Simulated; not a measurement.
# A Se vacancy in antifluorite Li2Se, 95 atoms, charge +2

How high is the barrier for this jump? The start is relaxed, a band joins it to the far end, and PBEsol and HSE06 are the levels used.

Method: density functional theory, PAW datasets, plane waves.

**1. The system as built**

95 atoms (64 Li, 31 Se); a = 11.895 Å, b = 11.895 Å, c = 11.895 Å, α = 90.00°, β = 90.00°, γ = 90.00°. All atoms were shaken off their sites by about 0.02 Å along each axis; atoms next to an added one may be pushed further to make room. Defect site 1: (0.500, 0.500, 0.500).

The runs, in order: (2) PBEsol relaxation at the single k point (¼, ¼, ¼), on 1 × NVIDIA GB300 Max-Q with 8 threads of Arm Neoverse-V2; (3) HSE06 single point at the single k point (¼, ¼, ¼), on 1 × NVIDIA GB300 Max-Q with 8 threads of Arm Neoverse-V2; (4) PBEsol band at the single k point (¼, ¼, ¼), on 1 × NVIDIA GB300 Max-Q with 8 threads of Arm Neoverse-V2; (5) HSE06 single point at the single k point (¼, ¼, ¼), on 1 × NVIDIA GB300 Max-Q with 8 threads of Arm Neoverse-V2.

**2. Relaxing the atoms with PBEsol**

in.yaml reads:

```yaml
crystal:
  lattice:
    - [11.894604, 0.000000, 0.000000]
    - [0.000000, 11.894604, 0.000000]
    - [0.000000, 0.000000, 11.894604]
  atoms:
    - { symbol: Li, position: [0.374258, 0.124862, 0.126135] }
    - { symbol: Li, position: [0.375084, 0.123588, 0.622240] }
    - { symbol: Li, position: [0.374333, 0.625993, 0.126556] }
    - { symbol: Li, position: [0.375015, 0.625194, 0.624007] }
    - { symbol: Li, position: [0.877496, 0.123563, 0.127358] }
    - { symbol: Li, position: [0.875122, 0.125040, 0.624132] }
    - { symbol: Li, position: [0.872857, 0.622667, 0.125071] }
    - { symbol: Li, position: [0.873808, 0.623408, 0.624517] }
    - { symbol: Li, position: [0.127449, 0.374387, 0.127047] }
    - { symbol: Li, position: [0.126388, 0.374774, 0.622804] }
    - { symbol: Li, position: [0.130673, 0.877867, 0.123077] }
    - { symbol: Li, position: [0.126353, 0.877025, 0.626674] }
    - { symbol: Li, position: [0.627057, 0.375549, 0.127615] }
    - { symbol: Li, position: [0.626794, 0.376360, 0.625470] }
    - { symbol: Li, position: [0.623905, 0.874346, 0.122226] }
    - { symbol: Li, position: [0.627926, 0.874818, 0.624736] }
    - { symbol: Li, position: [0.128448, 0.123171, 0.370807] }
    - { symbol: Li, position: [0.125778, 0.125112, 0.871691] }
    - { symbol: Li, position: [0.124166, 0.625968, 0.373070] }
    - { symbol: Li, position: [0.121872, 0.623131, 0.873464] }
    - { symbol: Li, position: [0.626739, 0.126504, 0.374436] }
    - { symbol: Li, position: [0.621795, 0.124552, 0.873999] }
    - { symbol: Li, position: [0.625388, 0.625520, 0.373894] }
    - { symbol: Li, position: [0.625094, 0.626480, 0.874684] }
    - { symbol: Li, position: [0.122262, 0.124575, 0.123791] }
    - { symbol: Li, position: [0.120909, 0.128720, 0.625540] }
    - { symbol: Li, position: [0.128214, 0.626896, 0.123023] }
    - { symbol: Li, position: [0.124844, 0.624585, 0.627058] }
    - { symbol: Li, position: [0.624986, 0.125533, 0.125815] }
    - { symbol: Li, position: [0.628191, 0.123968, 0.622546] }
    - { symbol: Li, position: [0.623784, 0.626132, 0.124157] }
    - { symbol: Li, position: [0.620932, 0.622781, 0.624644] }
    - { symbol: Li, position: [0.377269, 0.376060, 0.375603] }
    - { symbol: Li, position: [0.375530, 0.374932, 0.877336] }
    - { symbol: Li, position: [0.374273, 0.873127, 0.373952] }
    - { symbol: Li, position: [0.376049, 0.872545, 0.874944] }
    - { symbol: Li, position: [0.877767, 0.375657, 0.377199] }
    - { symbol: Li, position: [0.875684, 0.375981, 0.875778] }
    - { symbol: Li, position: [0.871568, 0.874700, 0.377149] }
    - { symbol: Li, position: [0.878589, 0.875330, 0.873277] }
    - { symbol: Li, position: [0.376977, 0.374381, 0.125973] }
    - { symbol: Li, position: [0.373870, 0.376670, 0.625225] }
    - { symbol: Li, position: [0.372150, 0.877072, 0.127038] }
    - { symbol: Li, position: [0.374728, 0.878158, 0.626077] }
    - { symbol: Li, position: [0.876162, 0.372144, 0.123631] }
    - { symbol: Li, position: [0.873295, 0.375139, 0.627447] }
    - { symbol: Li, position: [0.874135, 0.874381, 0.122035] }
    - { symbol: Li, position: [0.874147, 0.876854, 0.623506] }
    - { symbol: Li, position: [0.376535, 0.124734, 0.375992] }
    - { symbol: Li, position: [0.373177, 0.127200, 0.874983] }
    - { symbol: Li, position: [0.372750, 0.626993, 0.374205] }
    - { symbol: Li, position: [0.374883, 0.622957, 0.874637] }
    - { symbol: Li, position: [0.874671, 0.125459, 0.375136] }
    - { symbol: Li, position: [0.874597, 0.123924, 0.873099] }
    - { symbol: Li, position: [0.872789, 0.625690, 0.377491] }
    - { symbol: Li, position: [0.874283, 0.624961, 0.871304] }
    - { symbol: Li, position: [0.124738, 0.377108, 0.375853] }
    - { symbol: Li, position: [0.122355, 0.377214, 0.875642] }
    - { symbol: Li, position: [0.125756, 0.873767, 0.375650] }
    - { symbol: Li, position: [0.125016, 0.874349, 0.877081] }
    - { symbol: Li, position: [0.625486, 0.375136, 0.373194] }
    - { symbol: Li, position: [0.624048, 0.372677, 0.869747] }
    - { symbol: Li, position: [0.627779, 0.874984, 0.373154] }
    - { symbol: Li, position: [0.622797, 0.876721, 0.870639] }
    - { symbol: Se, position: [0.998826, 0.999194, 0.001054] }
    - { symbol: Se, position: [0.999409, 0.001712, 0.502937] }
    - { symbol: Se, position: [0.000901, 0.497211, 0.998360] }
    - { symbol: Se, position: [0.000021, 0.498314, 0.500646] }
    - { symbol: Se, position: [0.499005, 0.999643, 0.997906] }
    - { symbol: Se, position: [0.498316, 0.001153, 0.500990] }
    - { symbol: Se, position: [0.497493, 0.498758, 0.999602] }
    - { symbol: Se, position: [0.249110, 0.251899, 0.999201] }
    - { symbol: Se, position: [0.250344, 0.249091, 0.500163] }
    - { symbol: Se, position: [0.249128, 0.748001, 0.998076] }
    - { symbol: Se, position: [0.248233, 0.749098, 0.499531] }
    - { symbol: Se, position: [0.750688, 0.251787, 0.002036] }
    - { symbol: Se, position: [0.751078, 0.251376, 0.499098] }
    - { symbol: Se, position: [0.750792, 0.751956, 0.002396] }
    - { symbol: Se, position: [0.748593, 0.750617, 0.499283] }
    - { symbol: Se, position: [0.249289, 0.001737, 0.249441] }
    - { symbol: Se, position: [0.246227, 0.994295, 0.750293] }
    - { symbol: Se, position: [0.250115, 0.500970, 0.251639] }
    - { symbol: Se, position: [0.249838, 0.501516, 0.753089] }
    - { symbol: Se, position: [0.753868, 0.003634, 0.249469] }
    - { symbol: Se, position: [0.746705, 0.999390, 0.749625] }
    - { symbol: Se, position: [0.749901, 0.498096, 0.250779] }
    - { symbol: Se, position: [0.749886, 0.499885, 0.752709] }
    - { symbol: Se, position: [0.000368, 0.247367, 0.249002] }
    - { symbol: Se, position: [0.999496, 0.254171, 0.746709] }
    - { symbol: Se, position: [0.001164, 0.752312, 0.249922] }
    - { symbol: Se, position: [0.000843, 0.746536, 0.749396] }
    - { symbol: Se, position: [0.499704, 0.249277, 0.249428] }
    - { symbol: Se, position: [0.502770, 0.249103, 0.750879] }
    - { symbol: Se, position: [0.502704, 0.748808, 0.250720] }
    - { symbol: Se, position: [0.501743, 0.747496, 0.747075] }
  symmetry: { detect: false }
kpoints:
  mp_grid: { grid: [1, 1, 1], shift: [0.25, 0.25, 0.25] }
hamiltonian:
  xc: pbesol
total_charge: 2
scf:
  occupations: { method: fermi_dirac, width: 0.01 }
relax:
  f_tol: 0.03
  max_steps: 80
  escape_saddle: false
  adjacent_minimum: "off"
output:
  forces: true
  eigenvalues: true
  populations: true
  charged_corrections: { epsilon: 8 }
```

The run is started by

```console
$ dft run in.yaml --threads 8 --pin off --max-ram 118750MiB --runs-dir r --events-out ev --progress --plain --backend cuda --devices 0,
```

Log:

```text
Pseudopotentials: kind: paw
Functional definition: PBEsol
  exchange = pbesol_x
  correlation = pbesol_c
Crystal: 95 atoms, lattice volume = 1682.868 Å³
Basis set: ecut = 420 eV, 32987 PW (Γ), exchange–correlation on 160×160×160 points (8 copies of the dense FFT grid, shifted against one another)
Bands: 438, of which v1, the nominal top of the filled ones, is band 343 counted from 1 (342 counted from 0)
Symmetry: 1 space group operations
k-points: 1
Non-local potential: Li, projectors of the file, l = 0: 3, l = 1: 2, l = 2: 1
Non-local potential: Se, projectors of the file, l = 0: 2, l = 1: 2, l = 2: 3, l = 3: 1
PAW form: soft (Blöchl's): semilocal exchange-correlation on the pseudo side does not see the compensation charge
PAW frozen core: Se, regenerated for the run's functional, and the local potential with it (the file was generated under x = pbe(κ = 0.804, μ = 0.2195149727645171), c = pbe(β = 0.06672455060314922))
PAW one-centre angular grid: Li, 110 points (default); XC on 64 Gauss nodes
PAW one-centre angular grid: Se, 590 points (default); XC on 64 Gauss nodes
Initial density: superposition of atomic densities (neutral atoms scaled as one to the charged cell's electrons: chi_scale 0, normalization atom), corrected by the library's trained network
Initial wavefunctions: pseudopotential atomic-orbital guess
Functional: x = pbesol(κ = 0.804, μ = 0.12345679012345678), c = pbesol(β = 0.046)
SCF iter   1: F=—  HF=-181269.190162 eV  |F-HF|=—  |Δ(HF+E_count)|=         —  Δρ=7.99e-3  dr2=6.79e0  ethr=1.77e-3  ⟨swp⟩=6.0  Hψ=1633  notcnv=0  defer=71
preconditioner: auto → Resta (q_TF=auto, 2.349 Å⁻¹)  ε∞=3.1  [insulator: Δε(μ)=2.004 eV  Ē_g=9.859 eV  σ=0.010 eV  W_gap=1.00  n_scr=364 (ndim 8)  ℏωp=14.3 eV  f_vac=0.040  D(μ)=0.00/eV (n_scr^D=0)  ε∞_Penn≈3.1]
SCF iter   2: F=—  HF=-181267.461492 eV  |F-HF|=—  |Δ(HF+E_count)|=    1.73e0  Δρ=4.44e-3  dr2=1.44e0  ethr=9.90e-4  ⟨swp⟩=2.0  Hψ=511  notcnv=0  defer=88
SCF iter   3: F=—  HF=-181266.994559 eV  |F-HF|=—  |Δ(HF+E_count)|=   4.67e-1  Δρ=1.60e-3  dr2=1.00e-1  ethr=2.10e-4  ⟨swp⟩=4.0  Hψ=457  notcnv=0  defer=88
SCF iter   4: F=—  HF=-181266.970535 eV  |F-HF|=—  |Δ(HF+E_count)|=   2.40e-2  Δρ=5.42e-4  dr2=1.46e-2  ethr=1.46e-5  ⟨swp⟩=2.0  Hψ=700  notcnv=0  defer=88
SCF iter   5: F=—  HF=-181266.966870 eV  |F-HF|=—  |Δ(HF+E_count)|=   3.67e-3  Δρ=2.29e-4  dr2=1.80e-3  ethr=2.13e-6  ⟨swp⟩=2.0  Hψ=788  notcnv=0  defer=88
SCF iter   6: F=—  HF=-181266.966978 eV  |F-HF|=—  |Δ(HF+E_count)|=   1.09e-4  Δρ=6.12e-5  dr2=1.63e-4  ethr=2.63e-7  ⟨swp⟩=2.0  Hψ=447  notcnv=0  defer=88
SCF iter   7: F=—  HF=-181266.966989 eV  |F-HF|=—  |Δ(HF+E_count)|=   1.12e-5  Δρ=1.89e-5  dr2=3.53e-5  ethr=2.38e-8  ⟨swp⟩=2.0  Hψ=443  notcnv=0  defer=88
SCF iter   8: F=-181266.966987 eV  HF=-181266.966987 eV  |F-HF|=3.99e-8  |Δ(HF+E_count)|=   2.16e-6  Δρ=4.61e-6  dr2=6.56e-7  ethr=3.28e-9  ⟨swp⟩=14.0  Hψ=2763  notcnv=0
SCF 1 converged in 8 iterations: F = -181266.966987 eV  dr2 = 6.56e-7
relax step   1: F+E_penalty+E_count = -181266.96698730 eV  Δ(F+E_penalty+E_count) = +0.000e0 eV  max|allowed force component| = 6.673e-1 eV/Å  Δτ_max = 0.0000 Å  (8 SCF iters, dr2 threshold 2.25e-5 eV, accepted)
[... 11 lines left out ...]
relax step   2: F+E_penalty+E_count = -181268.47369371 eV  Δ(F+E_penalty+E_count) = -1.507e0 eV  max|allowed force component| = 3.155e-1 eV/Å  Δτ_max = 0.1948 Å  (6 SCF iters, dr2 threshold 2.78e-5 eV, accepted)
[... 9 lines left out ...]
relax step   3: F+E_penalty+E_count = -181268.91056236 eV  Δ(F+E_penalty+E_count) = -4.369e-1 eV  max|allowed force component| = 7.322e-2 eV/Å  Δτ_max = 0.2000 Å  (7 SCF iters, dr2 threshold 6.22e-6 eV, accepted)
[... 10 lines left out ...]
relax step   4: F+E_penalty+E_count = -181268.94473987 eV  Δ(F+E_penalty+E_count) = -3.418e-2 eV  max|allowed force component| = 1.448e-2 eV/Å  Δτ_max = 0.0668 Å  (8 SCF iters, accepted)
SCF converged after 8 iterations
Free energy (F): -181268.944740 eV
Harris-Foulkes:  -181268.944740 eV  (|F-HF|=2.76e-9)
Internal energy: -181268.944740 eV  (E = F + TS)
E sigma→0 (E₀):  -181268.944740 eV
Fermi energy:    4.491192 eV
--- Per-component energies (eV) ---
  E_band       = -18398.724985
  E_kinetic    = 5133.275486
  E_local      = -95714.853043  (includes V_loc(G=0)·N_el)
  E_nonlocal   = -20517.047168
  E_hartree    = 45315.889977
  E_xc         = -3912.076851
  E_vxc        = -3962.463182  (∫ρ·V_xc dr)
  E_paw        = -59145.069194  (= ΣΔE_a)
  E_vpaw       = 6030.606243  (= ΣTr[D̂ρ^β])
  E_aug_tail   = -0.011839  (compensation charges beyond the density's cutoff)
  E_ewald      = -52460.314072
  E_core_change = 31.261963  (= ΣΔE_core)
  E_smearing   = -0.000000  (= −TS)
  E_closure    = 0.000000  (closes the sum)
  E_deformation_potential = 24.701530  (in the stress; not in F)
  Σ components = -181268.944740   (vs F -181268.944740, Δ=0.00e0)
--- Forces (eV/Å), atoms counted from 1 ---
  atom   1  Li     0.00395500    -0.00082343    -0.00019990
  atom   2  Li     0.00162286    -0.00029052     0.00031261
  atom   3  Li     0.00001819     0.00008746    -0.00256151
  atom   4  Li    -0.00551933     0.00807098     0.00848030
  atom   5  Li     0.00222382    -0.00173260    -0.00137729
  atom   6  Li     0.00179850    -0.00012375    -0.00136151
  atom   7  Li     0.00219328    -0.00172833    -0.00036264
  atom   8  Li     0.00511847    -0.00008624    -0.00083454
  atom   9  Li     0.00082493     0.00148875    -0.00125486
  atom  10  Li     0.00021525    -0.00182714     0.00033744
  atom  11  Li    -0.00144421     0.00104982    -0.00184457
  atom  12  Li     0.00056380    -0.00081551    -0.00319605
  atom  13  Li     0.00012585    -0.00146106    -0.00272023
  atom  14  Li     0.00573083    -0.00736781     0.00581243
  atom  15  Li    -0.00025580     0.00128092     0.00109593
  atom  16  Li     0.00050854     0.00025445     0.00069858
  atom  17  Li    -0.00030631    -0.00082674     0.00256778
  atom  18  Li    -0.00052902    -0.00215200     0.00272405
  atom  19  Li    -0.00025919    -0.00027700    -0.00034028
  atom  20  Li     0.00060512    -0.00049455     0.00122120
  atom  21  Li     0.00077723    -0.00281504     0.00171680
  atom  22  Li     0.00169995     0.00041311     0.00223008
  atom  23  Li     0.00704104     0.00687693    -0.00438754
  atom  24  Li     0.00113585    -0.00010007     0.00244490
  atom  25  Li    -0.00236306    -0.00130039    -0.00076809
  atom  26  Li    -0.00171488     0.00078985    -0.00224054
  atom  27  Li    -0.00174395    -0.00291669    -0.00030446
  atom  28  Li    -0.00501165     0.00032666    -0.00066353
  atom  29  Li    -0.00289559     0.00031577    -0.00160029
  atom  30  Li    -0.00204591    -0.00108038    -0.00143951
  atom  31  Li    -0.00140038    -0.00176747    -0.00509498
  atom  32  Li     0.00689453     0.01447987     0.01079664
  atom  33  Li    -0.00900484    -0.00932176    -0.00934647
  atom  34  Li     0.00250896     0.00041571     0.00194233
  atom  35  Li     0.00092333     0.00260836    -0.00053249
  atom  36  Li     0.00325196    -0.00045228     0.00075233
  atom  37  Li     0.00340769    -0.00134123     0.00143730
  atom  38  Li     0.00212294     0.00041601     0.00045880
  atom  39  Li     0.00201219    -0.00065176     0.00202300
  atom  40  Li     0.00293219     0.00074684     0.00236614
  atom  41  Li    -0.00183419     0.00054390    -0.00335915
  atom  42  Li    -0.00731897    -0.00634350     0.00560351
  atom  43  Li     0.00145744     0.00110826    -0.00031501
  atom  44  Li    -0.00129291     0.00132662    -0.00004731
  atom  45  Li    -0.00201428     0.00385811    -0.00190904
  atom  46  Li     0.00064111    -0.00122104    -0.00145965
  atom  47  Li     0.00021007     0.00124165    -0.00108574
  atom  48  Li    -0.00026009     0.00141595    -0.00212786
  atom  49  Li    -0.00171527    -0.00059427     0.00029593
  atom  50  Li     0.00094828     0.00053657    -0.00049447
  atom  51  Li    -0.00733222     0.00484539    -0.00488658
  atom  52  Li    -0.00009613     0.00285148     0.00172852
  atom  53  Li    -0.00064049    -0.00077161     0.00120477
  atom  54  Li     0.00001737    -0.00131197     0.00083075
  atom  55  Li     0.00156203     0.00101457     0.00012869
  atom  56  Li    -0.00114704    -0.00123238    -0.00016917
  atom  57  Li    -0.00405047     0.00074633     0.00057301
  atom  58  Li    -0.00185388     0.00020390    -0.00041921
  atom  59  Li    -0.00150246     0.00042195     0.00136320
  atom  60  Li    -0.00282250     0.00279068     0.00163469
  atom  61  Li     0.00546154    -0.00732580    -0.00730703
  atom  62  Li     0.00034661     0.00012631     0.00280978
  atom  63  Li    -0.00149963     0.00145382     0.00073295
  atom  64  Li    -0.00308000    -0.00054274     0.00039793
  atom  65  Se     0.00075921     0.00053642     0.00059869
  atom  66  Se     0.00173991     0.00046993     0.00062931
  atom  67  Se     0.00073162     0.00028600    -0.00092740
  atom  68  Se     0.00051372    -0.00063701    -0.00053358
  atom  69  Se     0.00096225     0.00062617    -0.00062609
  atom  70  Se     0.00019749    -0.00088548     0.00104351
  atom  71  Se    -0.00044742     0.00119006     0.00052876
  atom  72  Se     0.00096627     0.00047859     0.00061080
  atom  73  Se     0.00465824     0.00487554    -0.00105506
  atom  74  Se     0.00121652    -0.00017365     0.00018036
  atom  75  Se     0.00613264    -0.00639145     0.00033741
  atom  76  Se    -0.00112811    -0.00015929    -0.00040545
  atom  77  Se    -0.00518837     0.00504750    -0.00052647
  atom  78  Se    -0.00016005    -0.00106816     0.00027409
  atom  79  Se    -0.00713771    -0.00752607    -0.00082003
  atom  80  Se     0.00027162     0.00017107     0.00110336
  atom  81  Se     0.00322091     0.00055088    -0.00032301
  atom  82  Se     0.00557251    -0.00037791     0.00441796
  atom  83  Se     0.00646154     0.00149521    -0.00745949
  atom  84  Se    -0.00094725    -0.00096521    -0.00066234
  atom  85  Se     0.00064570    -0.00111546     0.00073819
  atom  86  Se    -0.00595845    -0.00060509     0.00593159
  atom  87  Se    -0.00685794    -0.00114344    -0.00661153
  atom  88  Se    -0.00044959     0.00114181     0.00084636
  atom  89  Se    -0.00021329     0.00164084     0.00037502
  atom  90  Se    -0.00227706    -0.00010901     0.00058872
  atom  91  Se    -0.00019175     0.00076471    -0.00004814
  atom  92  Se    -0.00108554     0.00667393     0.00710505
  atom  93  Se    -0.00094326     0.00430085    -0.00441932
  atom  94  Se    -0.00053602    -0.00461081     0.00555170
  atom  95  Se     0.00156813    -0.00750766    -0.00714134
  max |Σ_I F_I| component: 1.62e-5 eV/Å
--- Charged-cell corrections in eV (Makov–Payne, q = +2.000 e, ε = 8.000) ---
  F (periodic)     = -181268.944740  (uncorrected; the corrections below are reported, never added to it)
  E_corr1          = +0.858710  (monopole, q²α_M/2εL)
  F Makov-Payne    = -181268.086030  (F + E_corr1; no measured alignment; for a localised charge, not one spread in a band: unchecked)
--- Band table (eV) ---
  k-point 0: bands = [... 331 lower levels ..., "2.7801", "2.8523", "2.9127", "2.9136", "2.9617", "3.0068", "3.0070", "3.0783", "3.0789", "3.1117", "3.2873", "3.2882", "5.6877", "6.7159", "6.8108", "6.8114", "7.1792", "7.3974", "7.3976", "7.4184", "7.4933", "7.4939", "7.7381", "7.9002", ... 83 higher levels ...]
--- Relaxed structure (4 steps of the walk, 4 accepted, 0 SCFs on fresh bases) ---
  F+E_penalty+E_count = -181268.94473987 eV   max|allowed force component| = 1.448e-2 eV/Å
  atoms:
    - { symbol: Li, position: [0.373836530193468, 0.12381894340667227, 0.12351201297862521] }
    - { symbol: Li, position: [0.3752120452249273, 0.12063906323910556, 0.624159900668057] }
[... 1 atom left out ...]
    - { symbol: Li, position: [0.35449961066978697, 0.6452235546710976, 0.6449561535683885] }
[... 9 atoms left out ...]
    - { symbol: Li, position: [0.6453505197177943, 0.35458792637864067, 0.6451473239458332] }
[... 8 atoms left out ...]
    - { symbol: Li, position: [0.6453042945083853, 0.6453824384812737, 0.35422805176787825] }
[... 8 atoms left out ...]
    - { symbol: Li, position: [0.6452582097564753, 0.6451559302400968, 0.6449520622966609] }
    - { symbol: Li, position: [0.35475285550024727, 0.35473764459802704, 0.35450665841320095] }
[... 8 atoms left out ...]
    - { symbol: Li, position: [0.354681244416262, 0.354711148475916, 0.6452934982535641] }
[... 8 atoms left out ...]
    - { symbol: Li, position: [0.35466820676207245, 0.6456533142954305, 0.35439675611919175] }
[... 9 atoms left out ...]
    - { symbol: Li, position: [0.6454611996004433, 0.3548575337052824, 0.35452223023866614] }
[... 33 atoms left out ...]
    - { symbol: Se, position: [0.5000277790851418, 0.7495125454850359, 0.7492275015619274] }
--- Löwdin populations: 95 sites ---
  site symbol       q [e]
     0     Li      2.3577
     1     Li      2.3585
[... 1 atom left out ...]
     3     Li      2.3446
[... 9 atoms left out ...]
    13     Li      2.3447
[... 8 atoms left out ...]
    22     Li      2.3447
[... 8 atoms left out ...]
    31     Li      2.3427
    32     Li      2.3427
[... 8 atoms left out ...]
    41     Li      2.3446
[... 8 atoms left out ...]
    50     Li      2.3447
[... 9 atoms left out ...]
    60     Li      2.3446
[... 33 atoms left out ...]
    94     Se     17.1167
  spilling = 0.006597 (of n_electrons = 686.000000)
```

It took 6.8 s on 1 × NVIDIA GB300 Max-Q with 8 threads of Arm Neoverse-V2, shared host; peak host memory 2.2 GiB.

Step by step:

```tsv
accepted step	energy change (eV)	largest force component (eV/Å)	SCF cycles
1	0.000	0.667	8
2	-1.507	0.316	6
3	-1.944	0.073	7
4	-1.978	0.015	8
```

Largest shifts, less the median shift:

```tsv
atom	shift (Å)	dx	dy	dz
Li32	0.457	0.286	0.265	0.239
Li33	0.450	-0.271	-0.255	-0.253
Li42	0.422	-0.231	-0.263	0.236
Li4	0.422	-0.247	0.237	0.247
Li14	0.411	0.218	-0.261	0.232
Li23	0.407	0.234	0.235	-0.236
Li61	0.405	0.235	-0.243	-0.225
Li51	0.391	-0.218	0.220	-0.238
```

Neighbours of the vacant site, before and after:

```tsv
atom	before (Å)	after (Å)	own shift (Å)
Li32	2.530	2.990	0.461
Li4	2.570	2.992	0.422
Li42	2.573	2.993	0.421
Li14	2.582	2.994	0.413
Li33	2.548	2.994	0.446
Li61	2.590	2.995	0.405
Li23	2.589	2.997	0.408
Li51	2.610	2.998	0.389
```

Spacing of the frontier levels at the single k point (¼, ¼, ¼): 2.40 eV (3.288 to 5.688 eV). This point lies off Γ, so the spacing can exceed the gap by much.

(Part 1 of 2 ends here.)
